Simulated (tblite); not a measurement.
# IPEA1-xTB run of CH8GeNSb (SMILES [CH3][SbH][GeH2][NH2])

Aim: the energy difference between two shapes of CH8GeNSb at IPEA1-xTB, from 2 runs. The job is set up through a Python script.

Program for the calculation: tblite 0.8.0.

5 further runs of the same task are left out: 1 that didn't finish, 4 set aside as unsound or not needed.

## 1. The molecule

CH8GeNSb has 12 atoms, charge 0, and is taken as a singlet. SMILES: `[CH3][SbH][GeH2][NH2]`. The shape comes from a force field and isn't a relaxed structure. This is one conformer, not always the lowest.

Bond lengths: C1–Sb2 2.136 Å, Sb2–Ge3 2.578 Å, Ge3–N4 1.824 Å, C1–H5 1.176 Å, C1–H6 1.100 Å, C1–H7 1.073 Å, Sb2–H8 1.768 Å, Ge3–H9 1.592 Å, Ge3–H10 1.583 Å, N4–H11 1.132 Å, N4–H12 1.023 Å. Some angles: C1–Sb2–Ge3 89.9°, Sb2–Ge3–N4 112.2°, C1–Sb2–H8 93.2°, Ge3–Sb2–H8 92.1°, Sb2–C1–H5 107.9°, Sb2–C1–H6 110.9°, Sb2–C1–H7 111.5°, Sb2–Ge3–H9 109.9°, Sb2–Ge3–H10 109.2°, N4–Ge3–H9 112.1°.

## 2. The polarisability at IPEA1-xTB

File molecule.sdf:

```

     RDKit          3D

 12 11  0  0  0  0  0  0  0  0999 V2000
   -1.6616    0.8343   -0.0544 C   0  0  0  0  0  0  0  0  0  0  0  0
    0.2310    1.8236   -0.0682 Sb  0  0  0  0  0  3  0  0  0  0  0  0
    1.3643   -0.3405    0.7570 Ge  0  0  0  0  0  4  0  0  0  0  0  0
    0.9539   -1.7767   -0.2905 N   0  0  0  0  0  0  0  0  0  0  0  0
   -2.4516    1.5596   -0.5363 H   0  0  0  0  0  0  0  0  0  0  0  0
   -2.0077    0.6629    0.9756 H   0  0  0  0  0  0  0  0  0  0  0  0
   -1.6439   -0.0555   -0.6543 H   0  0  0  0  0  0  0  0  0  0  0  0
    0.5432    1.4174   -1.7605 H   0  0  0  0  0  0  0  0  0  0  0  0
    1.0016   -0.5924    2.2865 H   0  0  0  0  0  0  0  0  0  0  0  0
    2.9357   -0.1607    0.6986 H   0  0  0  0  0  0  0  0  0  0  0  0
   -0.1371   -1.9690   -0.0571 H   0  0  0  0  0  0  0  0  0  0  0  0
    0.9491   -1.4581   -1.2625 H   0  0  0  0  0  0  0  0  0  0  0  0
  2  1  1  0
  3  2  1  0
  4  3  1  0
  5  1  1  0
  6  1  1  0
  7  1  1  0
  8  2  1  0
  9  3  1  0
 10  3  1  0
 11  4  1  0
 12  4  1  0
M  END
$$$$
```

File run.py:

```python
"""IPEA1-xTB finite-field polarizability"""
import json
import numpy as np
from tblite.interface import Calculator
from tblite.library import ffi
from rdkit import Chem

mol = Chem.MolFromMolFile("molecule.sdf", removeHs=False, sanitize=False)
symbols = [a.GetSymbol() for a in mol.GetAtoms()]
numbers = np.array([a.GetAtomicNum() for a in mol.GetAtoms()])
positions = mol.GetConformer().GetPositions() / 0.52917721

def dipole(field):
    xtb = Calculator("IPEA1-xTB", numbers, positions, charge=0, uhf=0)
    xtb.set("verbosity", 0)
    xtb.set("accuracy", 0.01)
    xtb.add("electric-field", ffi.new("double[3]", list(field)))
    return xtb.singlepoint()

F = 0.001  # field step, atomic units
wfn = dipole([0.0, 0.0, 0.0])
alpha = np.array([(dipole(F * v).get('dipole') - dipole(-F * v).get('dipole')) / (2 * F) for v in np.eye(3)])
print(f"E = {wfn.get('energy'):.8f} Eh")
print("polarizability tensor (bohr^3)")
for row in alpha:
    print("".join(f"{v:12.4f}" for v in row))
w = np.linalg.eigvalsh((alpha + alpha.T) / 2)
print("principal values", np.round(w, 3), " isotropic %.3f" % w.mean())
out = {k: np.asarray(wfn.get(k)).tolist() for k in ("energy", "gradient", "charges", "dipole", "orbital-energies", "orbital-occupations")}
out.update(symbols=symbols, positions=(positions * 0.529177210903).tolist(), alpha=alpha.tolist())
json.dump(out, open("results.json", "w"))
```

Command:

```
$ python run.py
```

Log:

```text
E = -15.46502723 Eh
polarizability tensor (bohr^3)
    104.1974    -13.8412      0.8392
    -13.8405    106.0110     -7.8514
      0.8389     -7.8511     98.0284
principal values [ 88.489  98.966 120.782]  isotropic 102.746
```

Wall time 0.34 s (1 thread of AMD EPYC 7R43 (Zen 3), shared host).

## 3. The distorted shape

File molecule.sdf:

```

     RDKit          3D

 12 11  0  0  0  0  0  0  0  0999 V2000
   -1.6437    0.7947   -0.0805 C   0  0  0  0  0  0  0  0  0  0  0  0
    0.2269    1.8099   -0.0796 Sb  0  0  0  0  0  3  0  0  0  0  0  0
    1.3767   -0.3617    0.7424 Ge  0  0  0  0  0  4  0  0  0  0  0  0
    0.9404   -1.7766   -0.2802 N   0  0  0  0  0  0  0  0  0  0  0  0
   -2.4453    1.5268   -0.5403 H   0  0  0  0  0  0  0  0  0  0  0  0
   -2.0160    0.6187    1.0105 H   0  0  0  0  0  0  0  0  0  0  0  0
   -1.6588   -0.0647   -0.6538 H   0  0  0  0  0  0  0  0  0  0  0  0
    0.5237    1.4016   -1.7612 H   0  0  0  0  0  0  0  0  0  0  0  0
    0.9805   -0.5651    2.2552 H   0  0  0  0  0  0  0  0  0  0  0  0
    2.9332   -0.1821    0.7169 H   0  0  0  0  0  0  0  0  0  0  0  0
   -0.1227   -1.9599   -0.0772 H   0  0  0  0  0  0  0  0  0  0  0  0
    0.9448   -1.4064   -1.2950 H   0  0  0  0  0  0  0  0  0  0  0  0
  2  1  1  0
  3  2  1  0
  4  3  1  0
  5  1  1  0
  6  1  1  0
  7  1  1  0
  8  2  1  0
  9  3  1  0
 10  3  1  0
 11  4  1  0
 12  4  1  0
M  END
$$$$
```

File calc.py:

```python
import json
import numpy as np
from tblite.interface import Calculator
from tblite.library import ffi
from rdkit import Chem

mol = Chem.MolFromMolFile("molecule.sdf", removeHs=False, sanitize=False)
symbols = [a.GetSymbol() for a in mol.GetAtoms()]
numbers = np.array([a.GetAtomicNum() for a in mol.GetAtoms()])
positions = mol.GetConformer().GetPositions() / 0.5291772

def dipole(field):
    tb = Calculator("IPEA1-xTB", numbers, positions, charge=0, uhf=0)
    tb.set("verbosity", 0)
    tb.set("accuracy", 0.01)
    tb.add("electric-field", ffi.new("double[3]", list(field)))
    return tb.singlepoint()

F = 0.001  # field step, atomic units
sp = dipole([0.0, 0.0, 0.0])
alpha = np.array([(dipole(F * v).get('dipole') - dipole(-F * v).get('dipole')) / (2 * F) for v in np.eye(3)])
print(f"E = {sp.get('energy'):.8f} Eh")
print("polarizability tensor (bohr^3)")
for row in alpha:
    print("".join(f"{v:12.4f}" for v in row))
w = np.linalg.eigvalsh((alpha + alpha.T) / 2)
print("principal values", np.round(w, 3), " isotropic %.3f" % w.mean())
out = {k: np.asarray(sp.get(k)).tolist() for k in ("energy", "gradient", "charges", "dipole", "orbital-energies", "orbital-occupations")}
out.update(symbols=symbols, positions=(positions * 0.529177210903).tolist(), alpha=alpha.tolist())
json.dump(out, open("results.json", "w"))
```

Command:

```
$ python calc.py
```

Log:

```text
E = -15.46080413 Eh
polarizability tensor (bohr^3)
    103.5558    -14.3126      0.7363
    -14.3118    104.5520     -7.9025
      0.7361     -7.9024     97.7621
principal values [ 87.12   98.597 120.153]  isotropic 101.957
```

Wall time 0.34 s (1 thread of AMD EPYC 7R43 (Zen 3), shared host).

## 4. Outcome

At IPEA1-xTB:

| quantity | value |
| --- | --- |
| first shape: total energy | -15.46503 Eh |
| first shape: dipole moment | 4.39 D |
| first shape: HOMO energy | -11.22 eV |
| first shape: LUMO energy | -6.78 eV |
| first shape: HOMO–LUMO gap | 4.45 eV |
| first shape: largest force on an atom | 4.077 eV/Å |
| first shape: mean static polarisability | 102.7 bohr³ |
| distorted shape: total energy | -15.46080 Eh |
| distorted shape: dipole moment | 4.26 D |
| distorted shape: HOMO energy | -11.21 eV |
| distorted shape: LUMO energy | -6.74 eV |
| distorted shape: HOMO–LUMO gap | 4.48 eV |
| distorted shape: largest force on an atom | 6.053 eV/Å |
| distorted shape: mean static polarisability | 102.0 bohr³ |
| energy change with the atoms displaced | 0.115 eV |

With the atoms displaced the energy rises by 0.11 eV (11.1 kJ/mol). The first shape isn't relaxed at this level, so the change isn't measured from a minimum. The largest force (first shape) is 4.08 eV/Å: the shape isn't a stationary point for this species at this level. Mulliken charges (first shape) run from -0.32 on Ge3 to +0.29 on Sb2. Mulliken charges (distorted shape) run from -0.32 on Ge3 to +0.29 on Sb2.
